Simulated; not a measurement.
# Ti2Rh: from a guess to a relaxed structure, part 2 of 2

Aim: relax a trial structure of Ti2Rh and see where it ends.

DFT PBE, scalar-relativistic, plane waves, PAW. Earlier steps stand in the parts before.

## (5) Full relaxation

The end of the coarse run is made exact in the group found at a tolerance of 0.06 Å and reduced to its primitive cell.

The input, input.yaml:

```yaml
crystal:
  lattice:
    - [0.0, 3.5863381034, 3.5863381034]
    - [3.5863381034, 0.0, 3.5863381034]
    - [3.5863381034, 3.5863381034, 0.0]
  atoms:
    - { symbol: Ti, position: [0.625, 0.625, 0.625] }
    - { symbol: Ti, position: [0.625, 0.625, 0.125] }
    - { symbol: Ti, position: [0.625, 0.125, 0.625] }
    - { symbol: Ti, position: [0.125, 0.625, 0.625] }
    - { symbol: Rh, position: [0.25, 0.25, 0.25] }
    - { symbol: Rh, position: [0.0, 0.0, 0.0] }
basis:
  ecutwfc: 420
kpoints:
  mp_grid: { grid: [10, 10, 10] }
hamiltonian:
  xc: pbe
scf:
  occupations: { method: gaussian, width: 0.1 }
output:
  forces: true
  stress: true
  eigenvalues: true
relax:
  adjacent_minimum: "off"
  f_tol: 0.01
  max_steps: 80
  cell: { stress_tol: 0.05 }
```

The run is started by

```console
$ dft run input.yaml --threads 1 --pin off --max-ram 2560MiB --backend cpu --events-out ev --progress --plain --runs-dir out
```

Standard output:

```text
Warning: RAYON_NUM_THREADS=1 ignored (pool sized by the plan → 1); use --threads N
Engine: dft, aarch64-unknown-linux-gnu
Pseudopotentials: kind: paw
Pseudopotential: Ti, paw, valence charge 12, recommended cutoff 420 eV (normal), Ti.paw
Pseudopotential: Rh, paw, valence charge 17, recommended cutoff 420 eV (normal), Rh.paw
Functional definition: PBE
  parameter kappa = 0.804
  parameter beta = 0.06672455060314922
  exchange = pbe_x(kappa = kappa, mu = beta*pi^2/3)
  correlation = pbe_c(beta = beta)
Crystal: 6 atoms, lattice volume = 92.254 Å³
Basis set: ecut = 420 eV, 1807 PW (Γ), exchange–correlation on 72×72×72 points (8 copies of the dense FFT grid, shifted against one another)
Bands: 50, of which v1, the nominal top of the filled ones, is band 41 counted from 1 (40 counted from 0)
Symmetry: 48 space group operations
Space group: Fd-3m (ITA 227), of the structure as read, at distance tolerance 4.5e-5 Å
k-points: 47 of 1000
Non-local potential: Ti, projectors of the file, l = 0: 3, l = 1: 2, l = 2: 3, l = 3: 1
Non-local potential: Rh, projectors of the file, l = 0: 3, l = 1: 2, l = 2: 2, l = 3: 1
PAW form: soft (Blöchl's): semilocal exchange-correlation on the pseudo side does not see the compensation charge
PAW one-centre angular grid: Ti, 590 points (default); XC on 64 Gauss nodes
PAW one-centre angular grid: Rh, 590 points (default); XC on 64 Gauss nodes
Initial density: superposition of atomic densities (neutral atoms: chi_scale 0, normalization atom), corrected by the library's trained network
Initial wavefunctions: pseudopotential atomic-orbital guess
Functional: x = pbe(κ = 0.804, μ = 0.2195149727645171), c = pbe(β = 0.06672455060314922)
SCF iter   1: F=—  HF=-22804.638140 eV  |F-HF|=—  |Δ(HF+E_count)|=         —  Δρ=9.17e-3  dr2=2.00e-1  ethr=1.77e-3  ⟨swp⟩=4.6  Hψ=7586  notcnv=0
preconditioner: auto → Kerker (q_TF=auto, 2.675 Å⁻¹)  [metal: Δε(μ)=0.012 eV  Ē_g=3.547 eV  σ=0.100 eV  W_gap=0.07  n_scr=26 (ndim 8)  ℏωp=22.5 eV  f_vac=0.000  D(μ)=12.53/eV (n_scr^D=180)]
SCF iter   2: F=—  HF=-22804.620921 eV  |F-HF|=—  |Δ(HF+E_count)|=   1.72e-2  Δρ=5.12e-3  dr2=6.15e-2  ethr=2.44e-4  ⟨swp⟩=1.0  Hψ=2726  notcnv=0
SCF iter   3: F=—  HF=-22804.611621 eV  |F-HF|=—  |Δ(HF+E_count)|=   9.30e-3  Δρ=7.44e-4  dr2=5.07e-4  ethr=7.50e-5  ⟨swp⟩=1.9  Hψ=2476  notcnv=0
SCF iter   4: F=—  HF=-22804.611649 eV  |F-HF|=—  |Δ(HF+E_count)|=   2.87e-5  Δρ=1.87e-4  dr2=2.88e-5  ethr=6.18e-7  ⟨swp⟩=2.0  Hψ=3634  notcnv=0
SCF iter   5: F=—  HF=-22804.611645 eV  |F-HF|=—  |Δ(HF+E_count)|=   4.18e-6  Δρ=5.08e-5  dr2=1.70e-6  ethr=3.51e-8  ⟨swp⟩=1.7  Hψ=2477  notcnv=0
SCF iter   6: F=—  HF=-22804.611645 eV  |F-HF|=—  |Δ(HF+E_count)|=   5.12e-8  Δρ=1.31e-5  dr2=1.52e-7  ethr=2.07e-9  ⟨swp⟩=2.4  Hψ=3690  notcnv=0
SCF iter   7: F=-22804.611645 eV  HF=-22804.611645 eV  |F-HF|=3.36e-9  |Δ(HF+E_count)|=   1.84e-8  Δρ=3.14e-6  dr2=8.35e-9  ethr=1.22e-10  ⟨swp⟩=8.8  Hψ=8513  notcnv=0
SCF 1 converged in 7 iterations: F = -22804.611645 eV  dr2 = 8.35e-9
relax step   1: F+E_penalty+E_count = -22804.61164528 eV  Δ(F+E_penalty+E_count) = +0.000e0 eV  max|allowed force component| = 2.409e-18 eV/Å  Δτ_max = 0.0000 Å  P = +0.445 GPa  Ω = 92.254 Å³  (7 SCF iters, dr2 threshold 1.00e-7 eV, accepted)
Crystal: 6 atoms, lattice volume = 92.627 Å³
Basis set: ecut = 420 eV, 1837 PW (Γ), exchange–correlation on 72×72×72 points (8 copies of the dense FFT grid, shifted against one another)
Initial density: handed on by an earlier stage of this run
Initial wavefunctions: those handed on with the density
iter 1 solved again at ethr=2.12e-5 eV; its pass at ethr=3.10e-3 eV (dr2=1.74e-2 eV) is discarded
SCF iter   1: F=—  HF=-22804.613133 eV  |F-HF|=—  |Δ(HF+E_count)|=         —  Δρ=2.85e-3  dr2=1.70e-2  ethr=2.12e-5  ⟨swp⟩=1.0  Hψ=8455  notcnv=0
preconditioner: auto → Kerker (q_TF=auto, 2.673 Å⁻¹)  [metal: Δε(μ)=0.020 eV  Ē_g=3.489 eV  σ=0.100 eV  W_gap=0.11  n_scr=26 (ndim 8)  ℏωp=22.5 eV  f_vac=0.000  D(μ)=12.93/eV (n_scr^D=180)]
SCF iter   2: F=—  HF=-22804.612184 eV  |F-HF|=—  |Δ(HF+E_count)|=   9.49e-4  Δρ=1.19e-3  dr2=3.56e-3  ethr=2.07e-5  ⟨swp⟩=1.0  Hψ=2350  notcnv=0
SCF iter   3: F=—  HF=-22804.611917 eV  |F-HF|=—  |Δ(HF+E_count)|=   2.68e-4  Δρ=1.70e-4  dr2=6.06e-5  ethr=4.34e-6  ⟨swp⟩=1.0  Hψ=2350  notcnv=0
SCF iter   4: F=—  HF=-22804.611915 eV  |F-HF|=—  |Δ(HF+E_count)|=   1.64e-6  Δρ=2.69e-5  dr2=5.80e-7  ethr=7.40e-8  ⟨swp⟩=2.0  Hψ=3102  notcnv=0
iter 5 did not close the SCF: its close was put off for the readings that it lacked (scf_convergence_deferred on its scf_iter line)
SCF iter   5: F=-22804.611915 eV  HF=-22804.611915 eV  |F-HF|=6.32e-8  |Δ(HF+E_count)|=   4.93e-8  Δρ=8.40e-6  dr2=9.11e-8  ethr=7.07e-10  ⟨swp⟩=2.0  Hψ=4238  notcnv=0
SCF iter   6: F=-22804.611915 eV  HF=-22804.611915 eV  |F-HF|=1.52e-9  |Δ(HF+E_count)|=   6.88e-9  Δρ=1.95e-6  dr2=2.98e-9  ethr=1.11e-10  ⟨swp⟩=2.6  Hψ=7236  notcnv=0
SCF 2 converged in 6 iterations: F = -22804.611915 eV  dr2 = 2.98e-9
relax step   2: F+E_penalty+E_count = -22804.61191527 eV  Δ(F+E_penalty+E_count) = -2.700e-4 eV  max|allowed force component| = 2.390e-17 eV/Å  Δτ_max = 0.0000 Å  P = -0.111 GPa  Ω = 92.627 Å³  energy of the carried Pulay correction = -1.158e-4 eV  (6 SCF iters, dr2 threshold 4.94e-7 eV, accepted)
Crystal: 6 atoms, lattice volume = 92.552 Å³
iter 1 solved again at ethr=8.69e-7 eV; its pass at ethr=3.10e-3 eV (dr2=7.13e-4 eV) is discarded
SCF iter   1: F=—  HF=-22804.612017 eV  |F-HF|=—  |Δ(HF+E_count)|=         —  Δρ=5.76e-4  dr2=6.93e-4  ethr=8.69e-7  ⟨swp⟩=1.0  Hψ=8202  notcnv=0
preconditioner: auto → Kerker (q_TF=auto, 2.674 Å⁻¹)  [metal: Δε(μ)=0.013 eV  Ē_g=3.479 eV  σ=0.100 eV  W_gap=0.07  n_scr=26 (ndim 8)  ℏωp=22.5 eV  f_vac=0.000  D(μ)=12.91/eV (n_scr^D=180)]
SCF iter   2: F=—  HF=-22804.611988 eV  |F-HF|=—  |Δ(HF+E_count)|=   2.98e-5  Δρ=2.43e-4  dr2=1.47e-4  ethr=8.45e-7  ⟨swp⟩=1.0  Hψ=2350  notcnv=0
SCF iter   3: F=—  HF=-22804.611974 eV  |F-HF|=—  |Δ(HF+E_count)|=   1.35e-5  Δρ=3.45e-5  dr2=2.60e-6  ethr=1.79e-7  ⟨swp⟩=1.0  Hψ=2350  notcnv=0
SCF iter   4: F=—  HF=-22804.611965 eV  |F-HF|=—  |Δ(HF+E_count)|=   9.23e-6  Δρ=5.44e-6  dr2=2.03e-8  ethr=3.17e-9  ⟨swp⟩=2.0  Hψ=3121  notcnv=0
iter 5 did not close the SCF: its close was put off for the readings that it lacked (scf_convergence_deferred on its scf_iter line)
SCF iter   5: F=-22804.611965 eV  HF=-22804.611965 eV  |F-HF|=3.04e-9  |Δ(HF+E_count)|=   2.60e-9  Δρ=1.75e-6  dr2=4.19e-9  ethr=2.47e-11  ⟨swp⟩=2.1  Hψ=4271  notcnv=0
SCF iter   6: F=-22804.611965 eV  HF=-22804.611965 eV  |F-HF|=5.82e-11  |Δ(HF+E_count)|=  3.06e-10  Δρ=3.78e-7  dr2=1.08e-10  ethr=5.11e-12  ⟨swp⟩=2.1  Hψ=6367  notcnv=0
SCF 3 converged in 6 iterations: F = -22804.611965 eV  dr2 = 1.08e-10
relax step   3: F+E_penalty+E_count = -22804.61196480 eV  Δ(F+E_penalty+E_count) = -4.953e-5 eV  max|allowed force component| = 3.354e-17 eV/Å  Δτ_max = 0.0000 Å  P = -0.001 GPa  Ω = 92.552 Å³  energy of the carried Pulay correction = -9.256e-5 eV  (6 SCF iters, dr2 threshold 3.11e-8 eV, accepted)
Initial wavefunctions: pseudopotential atomic-orbital guess (no wavefunctions were taken with the density)
iter 1 solved again at ethr=3.23e-7 eV; its pass at ethr=3.10e-3 eV (dr2=2.65e-4 eV) is discarded
SCF iter   1: F=—  HF=-22804.612048 eV  |F-HF|=—  |Δ(HF+E_count)|=         —  Δρ=5.25e-6  dr2=4.11e-9  ethr=3.23e-7  ⟨swp⟩=3.0  Hψ=12779  notcnv=0
eigensolver tolerance schedule: the retry pair's looser diagonalisation over-reported the residual by 64542.97 of it (diagonalisation noise at an unbounded share of the residual, at the tolerance the schedule requests for it); recorded, not acted on — ethr = c·dr2/N_el stays at c = 1.0e-1
preconditioner: auto → Kerker (q_TF=auto, 2.674 Å⁻¹)  [metal: Δε(μ)=0.015 eV  Ē_g=3.481 eV  σ=0.100 eV  W_gap=0.08  n_scr=26 (ndim 8)  ℏωp=22.5 eV  f_vac=0.000  D(μ)=12.91/eV (n_scr^D=180)]
SCF iter   2: F=—  HF=-22804.612046 eV  |F-HF|=—  |Δ(HF+E_count)|=   2.55e-6  Δρ=2.57e-6  dr2=1.05e-9  ethr=5.01e-12  ⟨swp⟩=3.1  Hψ=5629  notcnv=0
SCF iter   3: F=—  HF=-22804.612046 eV  |F-HF|=—  |Δ(HF+E_count)|=  8.51e-10  Δρ=6.67e-7  dr2=7.43e-11  ethr=1.28e-12  ⟨swp⟩=2.0  Hψ=4232  notcnv=0
iter 4 did not close the SCF: its close was put off for the readings that it lacked (scf_convergence_deferred on its scf_iter line)
SCF iter   4: F=-22804.612046 eV  HF=-22804.612046 eV  |F-HF|=0.00e0  |Δ(HF+E_count)|=  7.64e-11  Δρ=6.91e-8  dr2=2.65e-12  ethr=1.00e-12  ⟨swp⟩=1.0  Hψ=2350  notcnv=0
iter 5 did not close the SCF: its close was put off for the readings that it lacked (scf_convergence_deferred on its scf_iter line)
SCF iter   5: F=-22804.612046 eV  HF=-22804.612046 eV  |F-HF|=3.64e-12  |Δ(HF+E_count)|=    0.00e0  Δρ=2.51e-8  dr2=4.77e-13  ethr=1.00e-12  ⟨swp⟩=1.0  Hψ=2350  notcnv=0
iter 6 did not close the SCF: its close was put off for the readings that it lacked (scf_convergence_deferred on its scf_iter line)
SCF iter   6: F=-22804.612046 eV  HF=-22804.612046 eV  |F-HF|=0.00e0  |Δ(HF+E_count)|=    0.00e0  Δρ=5.44e-9  dr2=3.77e-14  ethr=1.00e-12  ⟨swp⟩=1.0  Hψ=2350  notcnv=0
iter 7 did not close the SCF: its close was put off for the readings that it lacked (scf_convergence_deferred on its scf_iter line)
SCF iter   7: F=-22804.612046 eV  HF=-22804.612046 eV  |F-HF|=0.00e0  |Δ(HF+E_count)|=    0.00e0  Δρ=1.25e-9  dr2=1.60e-15  ethr=1.00e-12  ⟨swp⟩=1.0  Hψ=2350  notcnv=0
SCF iter   8: F=-22804.612046 eV  HF=-22804.612046 eV  |F-HF|=3.64e-12  |Δ(HF+E_count)|=    0.00e0  Δρ=2.71e-10  dr2=4.08e-17  ethr=1.00e-12  ⟨swp⟩=1.1  Hψ=4954  notcnv=0
SCF 4 converged in 8 iterations: F = -22804.612046 eV  dr2 = 4.08e-17
relax step   4: F+E_penalty+E_count = -22804.61204579 eV  Δ(F+E_penalty+E_count) = -8.099e-5 eV  max|allowed force component| = 3.282e-17 eV/Å  Δτ_max = 0.0000 Å  P = -0.001 GPa  Ω = 92.552 Å³  stress off target by 1.28e-3 GPa  SCF on the basis re-selected at this cell (its energy is not comparable with the rows above)  (8 SCF iters)
basis re-selected at this cell: Δ(F+E_penalty+E_count) = -8.099e-5 eV, ΔP = -0.001 GPa vs the last step (what re-selecting the basis moved, of the pressure what is left beyond the Pulay correction that the steps carried, after the strain that the cell walked since its last selection, with what the two solves' SCF thresholds leave and, on support functions, any second-order correction that the steps lacked; it is no measure of the basis error at this ecutwfc). This SCF's stress stands 1.28e-3 GPa from its target on what of the cell is left free (relax.cell.stress_tol is 5.00e-2 GPa) and its largest allowed force component is 3.28e-17 eV/Å (relax.f_tol is 1.00e-2 eV/Å): within both
SCF converged after 8 iterations
Free energy (F): -22804.612046 eV
Harris-Foulkes:  -22804.612046 eV  (|F-HF|=3.64e-12)
Internal energy: -22804.547487 eV  (E = F + TS)
E sigma→0 (E₀):  -22804.579766 eV
Entropy (-TS):   -0.064559 eV (-10.760 meV/atom)
Fermi energy:    16.162848 eV
--- Per-component energies (eV) ---
  E_band       = -829.489199
  E_kinetic    = 2245.517258
  E_local      = -6625.020132  (includes V_loc(G=0)·N_el)
  E_nonlocal   = 744.188242
  E_hartree    = 2542.764632
  E_xc         = -835.750106
  E_vxc        = -1047.689170  (∫ρ·V_xc dr)
  E_paw        = -11367.786816  (= ΣΔE_a)
  E_vpaw       = -1232.016905  (= ΣTr[D̂ρ^β])
  E_aug_tail   = 0.002244  (compensation charges beyond the density's cutoff)
  E_ewald      = -9508.462809
  E_smearing   = -0.064559  (= −TS)
  E_closure    = -0.000000  (closes the sum)
  Σ components = -22804.612046   (vs F -22804.612046, Δ=0.00e0)
--- Forces (eV/Å), atoms counted from 1 ---
  atom   1  Ti     0.00000000    -0.00000000    -0.00000000
  atom   2  Ti     0.00000000     0.00000000     0.00000000
  atom   3  Ti     0.00000000    -0.00000000     0.00000000
  atom   4  Ti     0.00000000    -0.00000000     0.00000000
  atom   5  Rh    -0.00000000    -0.00000000    -0.00000000
  atom   6  Rh     0.00000000     0.00000000     0.00000000
  max |Σ_I F_I| component: 2.31e-18 eV/Å
--- Stress (GPa, compression-positive) ---
       -0.001284       0.000000       0.000000
        0.000000      -0.001284       0.000000
        0.000000       0.000000      -0.001284
  P = ⅓ Tr σ = -0.0013 GPa (-0.013 kbar)
--- Band table (eV; the first three rows and the last of 47) ---
  k-point 0: bands = ["-61.8074", "-61.7973", "-40.2493", "-39.8795", "-39.8795", "-39.8795", "-29.6796", "-29.6796", "-29.6796", "-29.6369", "-29.6369", "-29.6369", "-17.5857", "-16.7719", "-16.7719", "-16.7719", "-16.5240", "-16.5240", "-15.8933", "-15.8933", "-15.8933", "-15.6767", "-15.6767", "-15.6767", "10.0799", "12.5496", "13.1821", "13.1821", "13.1821", "13.7211", "13.7211", "14.4679", "14.4679", "14.4679", "14.5290", "14.5290", "14.5290", "14.8631", "14.8631", "16.2533", "16.2533", "16.2533", "16.2855", "16.2855", "19.3521", "19.3521", "19.3521", "19.6633", "19.7596", "19.7596"]
  k-point 1: bands = ["-61.8072", "-61.7975", "-40.2428", "-39.8865", "-39.8796", "-39.8796", "-29.6800", "-29.6800", "-29.6794", "-29.6370", "-29.6365", "-29.6365", "-17.5580", "-16.7651", "-16.7593", "-16.7593", "-16.5178", "-16.5178", "-15.9084", "-15.9084", "-15.8932", "-15.7173", "-15.6822", "-15.6822", "10.1896", "12.6188", "13.1578", "13.1578", "13.2299", "13.7802", "13.7802", "14.0517", "14.3238", "14.3238", "14.7153", "14.7153", "14.8223", "14.8953", "14.8953", "16.2414", "16.2481", "16.2481", "16.3170", "16.3170", "19.1829", "19.3147", "19.3147", "19.3382", "19.7055", "19.7055"]
  k-point 2: bands = ["-61.8067", "-61.7980", "-40.2245", "-39.9062", "-39.8796", "-39.8796", "-29.6812", "-29.6812", "-29.6786", "-29.6374", "-29.6354", "-29.6354", "-17.4823", "-16.7410", "-16.7269", "-16.7269", "-16.4958", "-16.4958", "-15.9557", "-15.9557", "-15.8931", "-15.8331", "-15.6941", "-15.6941", "10.5089", "12.7714", "13.1277", "13.1277", "13.3204", "13.6776", "13.9008", "13.9008", "14.1891", "14.1891", "14.8413", "14.8413", "14.9388", "15.1066", "15.1066", "16.1907", "16.1907", "16.2036", "16.4771", "16.4771", "18.5035", "19.0815", "19.0815", "19.3021", "19.3656", "19.3656"]
  k-point 46: bands = ["-61.8023", "-61.8023", "-40.0678", "-40.0678", "-39.8802", "-39.8802", "-29.6870", "-29.6870", "-29.6582", "-29.6582", "-29.6288", "-29.6288", "-16.8940", "-16.8940", "-16.5374", "-16.5374", "-16.3117", "-16.3117", "-16.2910", "-16.2910", "-16.0459", "-16.0459", "-15.8176", "-15.8176", "12.7984", "12.7984", "12.8552", "12.8552", "13.7664", "13.7664", "13.9024", "13.9024", "14.6471", "14.6471", "14.8436", "14.8436", "15.2064", "15.2064", "15.8961", "15.8961", "15.9773", "15.9773", "17.0860", "17.0860", "17.2718", "17.2718", "18.0915", "18.0915", "18.3412", "18.3412"]
--- Relaxed structure (3 steps of the walk, 3 accepted, 1 SCFs on fresh bases) ---
  F+E_penalty+E_count = -22804.61204579 eV   max|allowed force component| = 3.282e-17 eV/Å   (the final SCF, on the basis selected at the relaxed cell)
  cell:  # Å, volume = 92.5520 Å³
    - [-2.3884556404198064e-36, 3.5901990540109234, 3.5901990540109234]
    - [3.5901990540109234, 5.095372032895589e-35, 3.5901990540109234]
    - [3.5901990540109234, 3.5901990540109234, 4.2196049647416605e-35]
  atoms:
    - { symbol: Ti, position: [0.6249999999999999, 0.6249999999999999, 0.6249999999999999] }
    - { symbol: Ti, position: [0.6249999999999999, 0.6249999999999999, 0.125] }
    - { symbol: Ti, position: [0.6249999999999999, 0.125, 0.6249999999999998] }
    - { symbol: Ti, position: [0.125, 0.6249999999999999, 0.6249999999999998] }
    - { symbol: Rh, position: [0.24999999999999997, 0.24999999999999997, 0.24999999999999997] }
    - { symbol: Rh, position: [-3.134685672742434e-34, 4.629725159421298e-34, 8.954587719381708e-35] }
```

Run time: 56 s. Hardware: 1 thread of Arm Neoverse V2, shared host; peak memory 0.47 GiB.

Relaxation path:

| step | energy from step 1 (eV/cell) | largest force component (eV/Å) | pressure (GPa) | volume (Å³) |
| --- | --- | --- | --- | --- |
| 1 | 0.0000 | 0.0000 | 0.44 | 92.25 |
| 2 | -0.0003 | 0.0000 | -0.11 | 92.63 |
| 3 | -0.0003 | 0.0000 | 0.00 | 92.55 |
| 4 | -0.0004 | 0.0000 | 0.00 | 92.55 |

Step 1 is the start. Step 4 repeats the geometry before it on a plane-wave basis chosen anew for that cell, so its energy need not be comparable with the rows above.

Lengths and angles in the start's conventional setting:

|  | before | after | change |
| --- | --- | --- | --- |
| a (Å) | 7.173 | 7.180 | +0.1 % |
| b (Å) | 7.173 | 7.180 | +0.1 % |
| c (Å) | 7.173 | 7.180 | +0.1 % |
| volume (Å³/atom) | 15.38 | 15.43 | +0.3 % |
| shortest distance (Å) | 2.536 | 2.539 | +0.1 % |
| space group (0.01 Å) | Fd-3m | Fd-3m | same |

Forces and stress were held to the start's 48 operations: a distortion of lower symmetry was not tested.

## (6) Outcome

The summary covers parts 1 to 2. Changes of volume or cell count from the first structure of part 1.

| quantity | value |
| --- | --- |
| symmetry at the end (tolerance 0.05 Å) | space group Fd-3m (No. 227) |
| conventional cell | a = 7.180 Å, b = 7.180 Å, c = 7.180 Å, α = 90.00°, β = 90.00°, γ = 90.00° |
| volume | 15.43 Å³/atom |
| energy over the elements | -0.02 eV/atom |
| gap on the mesh | none (metal) |

In words: The space group Fd-3m (No. 227) is kept, and the volume per atom shrinks by 3.3 % from the first guess. The formation energy of this structure is too near zero to say whether it is bound against the elements. No finished test with a distortion of lower symmetry is shown, so the end may be a saddle point. Other magnetic orders were not searched.
